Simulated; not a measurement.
# CrO2 (1T monolayer type, one sheet): optics inputs, tried as typed

Which of these optics inputs for CrO2 (1T monolayer type, one sheet) end well? Each is run as it stands.

Program: an electronic-structure code. Level of theory: plane waves, PAW; the settings change from run to run, as each input shows. These are calculated values, not measurements.

1 further run of the same task is left out (it didn't finish).

## (1) The starting structure

It takes space group P-3m1 (No. 164, trigonal). The conventional cell has a = 2.727 Å, b = 2.727 Å, c = 28.467 Å, α = 90.00°, β = 90.00°, γ = 120.00°. Cr (site symmetry -3m) has 6 O at 1.89 Å as nearest neighbours. Around O (site symmetry 3m) lie 3 Cr at 1.89 Å.

Structure file:

```cif
data_structure
_symmetry_space_group_name_H-M 'P-3m1'
_symmetry_Int_Tables_number 164
_cell_length_a 2.7272
_cell_length_b 2.7272
_cell_length_c 28.4670
_cell_angle_alpha 90.000
_cell_angle_beta 90.000
_cell_angle_gamma 120.000
_cell_volume 183.35
loop_
_atom_site_label
_atom_site_type_symbol
_atom_site_symmetry_multiplicity
_atom_site_Wyckoff_symbol
_atom_site_fract_x
_atom_site_fract_y
_atom_site_fract_z
_atom_site_occupancy
Cr1 Cr 1 a 0.00000 0.00000 0.00000 1
O1 O 2 d 0.33333 0.66667 0.03696 1
```

Cell and atoms come from an earlier r2SCAN relaxation. No spin polarisation is used; should the compound be magnetic, its bands and low-energy spectrum would differ. The cell holds one sheet and vacuum, and is periodic in the plane alone; ε, where given, is a mean over the whole height of the cell, so ε₂ and ε₁ − 1 scale inversely with that height and aren't the sheet's own values.

For scale, an earlier run with the standard settings (PBE, 9×9×1, gaussian width 0.1 eV, scissors 0 eV) gave tallest peak of ε₂: 19.0 at 0.45 eV.

## (2) Run 1

Contents of input.yaml:

```yaml
crystal:
  lattice:
    - [2.7271513528, 0.0, 0.0]
    - [-1.3635756764, 2.3617823515, 0.0]
    - [0.0, 0.0, 28.4669744872]
  atoms:
    - { symbol: Cr, position: [0.0, 0.0, 0.3161558319] }
    - { symbol: O, position: [0.3333333333, 0.6666666667, 0.3531182512] }
    - { symbol: O, position: [0.6666666667, 0.3333333333, 0.2791934126] }
  periodic: [true, true, false]
kpoints:
  mp_grid: { grid: [6, 6, 1] }
hamiltonian:
  xc: pbesol
scf:
  occupations: { method: fermi_dirac, width: 0.02 }
output:
  optics:
    e_range: [2, 6]
    de: 0.05
    sigma: 0.4
    scissors: 0
    scheme: gaussian
    drude_damping: 0.05
    bands: auto
```

Run with:

```sh
$ dft run input.yaml --threads 4 --pin off --max-ram 5529MiB --backend cpu --events-out ev --progress --plain --runs-dir out
```

Log:

```text
Warning: RAYON_NUM_THREADS=4 ignored (pool sized by the plan → 4); use --threads N
Engine: dft, aarch64-unknown-linux-gnu
Pseudopotentials: kind: paw
Pseudopotential: Cr, paw, valence charge 14, recommended cutoff 420 eV (normal), Cr.paw
Pseudopotential: O, paw, valence charge 6, recommended cutoff 420 eV (normal), O.paw
Functional definition: PBEsol
  exchange = pbesol_x
  correlation = pbesol_c
Crystal: 3 atoms, lattice volume = 183.354 Å³
Basis set: ecut = 420 eV, 3617 PW (Γ)
Bands: 17, of which v1, the nominal top of the filled ones, is band 13 counted from 1 (12 counted from 0)
Symmetry: 12 space group operations
Space group: P-3m1 (ITA 164), of the structure as read, at distance tolerance 5.7e-5 Å
k-points: 7 of 36
Non-local potential: Cr, projectors of the file, l = 0: 3, l = 1: 2, l = 2: 3, l = 3: 1
Non-local potential: O, projectors of the file, l = 0: 2, l = 1: 2, l = 2: 1
PAW form: soft (Blöchl's): semilocal exchange-correlation on the pseudo side does not see the compensation charge
PAW frozen core: Cr, regenerated for the run's functional, and the local potential with it (the file was generated under x = pbe(κ = 0.804, μ = 0.2195149727645171), c = pbe(β = 0.06672455060314922))
PAW frozen core: O, regenerated for the run's functional, and the local potential with it (the file was generated under x = pbe(κ = 0.804, μ = 0.2195149727645171), c = pbe(β = 0.06672455060314922))
PAW one-centre angular grid: Cr, 590 points (default); XC on 64 Gauss nodes
PAW one-centre angular grid: O, 110 points (default); XC on 64 Gauss nodes
Initial density: superposition of atomic densities (neutral atoms: chi_scale 0, normalization atom), corrected by the library's trained network
Initial wavefunctions: pseudopotential atomic-orbital guess
Functional: x = pbesol(κ = 0.804, μ = 0.12345679012345678), c = pbesol(β = 0.046)
SCF iter   1: F=—  HF=-4470.715910 eV  |F-HF|=—  |Δ(HF+E_count)|=         —  Δρ=1.25e-2  dr2=1.74e-1  ethr=1.77e-3  ⟨swp⟩=13.3  Hψ=1061  notcnv=0
preconditioner: auto → LDOS  [insulator: Δε(μ)=0.105 eV  Ē_g=9.245 eV  σ=0.020 eV  W_gap=0.67  n_scr=16 (ndim 8)  ℏωp=11.6 eV  f_vac=0.824  D(μ)=2.52/eV (n_scr^D=14)  ε∞_Penn≈2.6  β→1.0]
SCF iter   2: F=—  HF=-4470.715157 eV  |F-HF|=—  |Δ(HF+E_count)|=   7.53e-4  Δρ=1.08e-2  dr2=9.17e-2  ethr=6.68e-4  ⟨swp⟩=3.9  Hψ=373  notcnv=0
SCF iter   3: F=—  HF=-4470.679407 eV  |F-HF|=—  |Δ(HF+E_count)|=   3.58e-2  Δρ=1.41e-3  dr2=3.41e-3  ethr=3.53e-4  ⟨swp⟩=3.1  Hψ=256  notcnv=0
SCF iter   4: F=—  HF=-4470.680340 eV  |F-HF|=—  |Δ(HF+E_count)|=   9.33e-4  Δρ=7.42e-4  dr2=5.28e-4  ethr=1.31e-5  ⟨swp⟩=3.0  Hψ=275  notcnv=0
SCF iter   5: F=—  HF=-4470.680175 eV  |F-HF|=—  |Δ(HF+E_count)|=   1.65e-4  Δρ=2.89e-4  dr2=1.08e-4  ethr=2.03e-6  ⟨swp⟩=3.4  Hψ=308  notcnv=0
SCF iter   6: F=—  HF=-4470.680207 eV  |F-HF|=—  |Δ(HF+E_count)|=   3.21e-5  Δρ=1.34e-4  dr2=1.67e-5  ethr=4.15e-7  ⟨swp⟩=2.9  Hψ=244  notcnv=0
SCF iter   7: F=—  HF=-4470.680215 eV  |F-HF|=—  |Δ(HF+E_count)|=   7.85e-6  Δρ=3.81e-5  dr2=9.44e-7  ethr=6.43e-8  ⟨swp⟩=3.3  Hψ=231  notcnv=0
SCF iter   8: F=—  HF=-4470.680304 eV  |F-HF|=—  |Δ(HF+E_count)|=   8.92e-5  Δρ=1.25e-5  dr2=1.30e-7  ethr=3.63e-9  ⟨swp⟩=2.6  Hψ=229  notcnv=0
SCF iter   9: F=—  HF=-4470.680304 eV  |F-HF|=—  |Δ(HF+E_count)|=   1.47e-8  Δρ=2.77e-6  dr2=9.63e-9  ethr=5.02e-10  ⟨swp⟩=3.1  Hψ=247  notcnv=0
SCF iter  10: F=—  HF=-4470.680304 eV  |F-HF|=—  |Δ(HF+E_count)|=  4.93e-10  Δρ=6.81e-7  dr2=3.89e-10  ethr=3.70e-11  ⟨swp⟩=2.9  Hψ=230  notcnv=0
SCF iter  11: F=—  HF=-4470.680304 eV  |F-HF|=—  |Δ(HF+E_count)|=  1.06e-10  Δρ=1.18e-7  dr2=1.12e-11  ethr=1.50e-12  ⟨swp⟩=4.1  Hψ=329  notcnv=0
SCF iter  12: F=-4470.680304 eV  HF=-4470.680304 eV  |F-HF|=3.91e-11  |Δ(HF+E_count)|=  7.28e-12  Δρ=3.31e-8  dr2=7.84e-13  ethr=1.00e-12  ⟨swp⟩=4.6  Hψ=384  notcnv=0
SCF 1 converged in 12 iterations: F = -4470.680304 eV  dr2 = 7.84e-13
NSCF: frozen V_eff on 7 k-points
Optics k sum: 0 of 7 k-points
[...]
output.optics: what the bands over the 126 summed would add to eps1, eps2 and the energy-loss function is held between a lower and an upper bound (5 Lanczos steps). eps1, eps2 and their loss function (loss_summed_bands) are given on every row as the summed bands alone make them. Along an axis, on a row where the two bounds hold the loss function to about 1 % of the greater of itself and 0.5 % of |1/eps|, its cell (loss_completed) is given, with the completed eps1 and eps2 that it is formed of (a cell that is left empty reads nan in the table and null in the record). The two bounds hold it so along every axis on all 81 rows up to 6.000 eV. The run works to bound the rows up to 32.188 eV and no higher ones: a peak of the loss function over that energy may be left empty with no warning. To have the run work for it, set output.optics.bands.spectra_wanted_up_to to a higher energy. perfect_screening_sum, loss_f_sum_n_eff and, beside carriers, perfect_screening_limit are those of loss_summed_bands: over the bounded function the two sums would run over rows that are not all bounded, and lack what the bands left out lay past the top of the energy grid. Bounded is said of the bands left out alone, which are those that the basis at basis.ecutwfc holds: it says nothing of that cutoff, of the k-point mesh, of what the sum inside its cells errs by (eps2_relative_error), of the factors of all_electron_strengths, nor of how far the SCF is converged. The bands left out are taken at the k-points, and what their mean over the points' cells stands off that by is in neither bound: the run's estimate of it, which the test of a row counts in, is 0.09 % of |eps| at the most among the values given; where the mean stood off by over 0.5 % the points' spread read 0.1 to 3 times that
SCF converged after 12 iterations
Free energy (F): -4470.680304 eV
Harris-Foulkes:  -4470.680304 eV  (|F-HF|=3.91e-11)
Internal energy: -4470.675415 eV  (E = F + TS)
E sigma→0 (E₀):  -4470.677860 eV
Entropy (-TS):   -0.004889 eV (-1.630 meV/atom)
Fermi energy:    -7.034228 eV
--- Per-component energies (eV) ---
  E_band       = -724.935294
  E_kinetic    = 688.936479
  E_local      = -60475.089857  (includes V_loc(G=0)·N_el)
  E_nonlocal   = 174.328338
  E_hartree    = 29777.235844
  E_xc         = -283.578498
  E_vxc        = -363.569673  (∫ρ·V_xc dr)
  E_paw        = -1468.074650  (= ΣΔE_a)
  E_vpaw       = -304.017632  (= ΣTr[D̂ρ^β])
  E_aug_tail   = 0.005317  (compensation charges beyond the density's cutoff)
  E_ewald      = 27115.331037
  E_core_change = 0.230575  (= ΣΔE_core)
  E_smearing   = -0.004889  (= −TS)
  E_closure    = 0.000000  (closes the sum)
  Σ components = -4470.680304   (vs F -4470.680304, Δ=0.00e0)
--- Band table (eV; the first three rows and the last of 7) ---
  k-point 0: bands = ["-79.6898", "-51.0761", "-51.0761", "-50.9111", "-27.2350", "-25.3922", "-13.6580", "-12.7404", "-12.7404", "-9.8989", "-8.9758", "-8.9758", "-7.7581", "-7.7581", "-6.1155", "-3.5607", "-3.5607"]
  k-point 1: bands = ["-79.6738", "-51.1916", "-51.1007", "-50.8872", "-26.8359", "-25.4520", "-13.2758", "-13.0972", "-12.4879", "-10.6994", "-9.8002", "-9.3315", "-7.4212", "-7.0041", "-6.0518", "-4.1307", "-3.6372"]
  k-point 2: bands = ["-79.6415", "-51.4177", "-51.1495", "-50.8391", "-26.0545", "-25.4882", "-13.7584", "-12.7115", "-12.2090", "-11.9094", "-10.2644", "-9.6645", "-7.5116", "-6.6413", "-6.0412", "-3.9642", "-3.5420"]
  k-point 6: bands = ["-79.6173", "-51.3868", "-51.3868", "-50.8033", "-25.4635", "-25.4635", "-13.3631", "-13.3631", "-12.3930", "-11.1519", "-11.1519", "-10.7553", "-6.9802", "-6.3693", "-6.3693", "-3.7192", "-3.7192"]
  the weakly bound empty levels are not read free of the cell's end (no_gap_told)
```

Wall time 18 s (4 threads of Arm Neoverse V1, shared host); peak memory 0.87 GiB.

optics.tsv begins:

```
# eps2_relative_error = 0.0004
# drude_weight_relative_error = 0.0142
# drude_damping_ev = 5e-2
# drude_plasma_energy_squared_ev2(xx yy zz xy xz yz) = 1.579902 1.579902 0.000000 0.000000 0.000000 0.000000
# drude_plasma_energy_ev(xx yy zz) = 1.256942 1.256942 0.000000
# f_sum_n_eff(xx yy zz) = 16.742140 16.742140 16.789710 of n_electrons = 26.000000
# n_bands = 126
# n_bands_set_by = photon_energy
# valid_up_to_ev = 42.359648
```

The dielectric function from optics.tsv (yy equals xx), one row in 3:

```csv
E (eV),ε₂ xx,ε₂ zz,ε₁ xx,ε₁ zz
2.00,0.15,0.01,0.31,1.86
2.15,0.09,0.01,0.74,1.89
2.30,0.09,0.01,1.09,1.93
2.45,0.13,0.02,1.37,1.98
2.60,0.19,0.05,1.62,2.05
2.75,0.29,0.11,1.86,2.12
2.90,0.46,0.22,2.08,2.18
3.05,0.72,0.36,2.22,2.19
3.20,1.01,0.50,2.24,2.12
3.35,1.28,0.59,2.10,2.00
3.50,1.42,0.59,1.87,1.87
3.65,1.42,0.54,1.64,1.78
3.80,1.32,0.47,1.47,1.74
3.95,1.19,0.41,1.38,1.73
4.10,1.04,0.35,1.35,1.76
4.25,0.88,0.31,1.40,1.82
4.40,0.74,0.31,1.55,1.91
4.55,0.71,0.36,1.79,1.99
4.70,0.85,0.44,2.05,2.04
4.85,1.14,0.51,2.21,2.06
5.00,1.48,0.57,2.19,2.08
5.15,1.78,0.65,2.02,2.12
5.30,1.96,0.79,1.76,2.13
5.45,2.03,0.93,1.49,2.06
5.60,2.01,1.01,1.23,1.94
5.75,1.92,1.00,1.04,1.83
5.90,1.83,0.94,0.93,1.81
```

Tallest peaks of ε₂ (mean of the periodic axes): 1.4 at 3.55 eV, 2.0 at 5.50 eV.

[end of part 1 of 2]
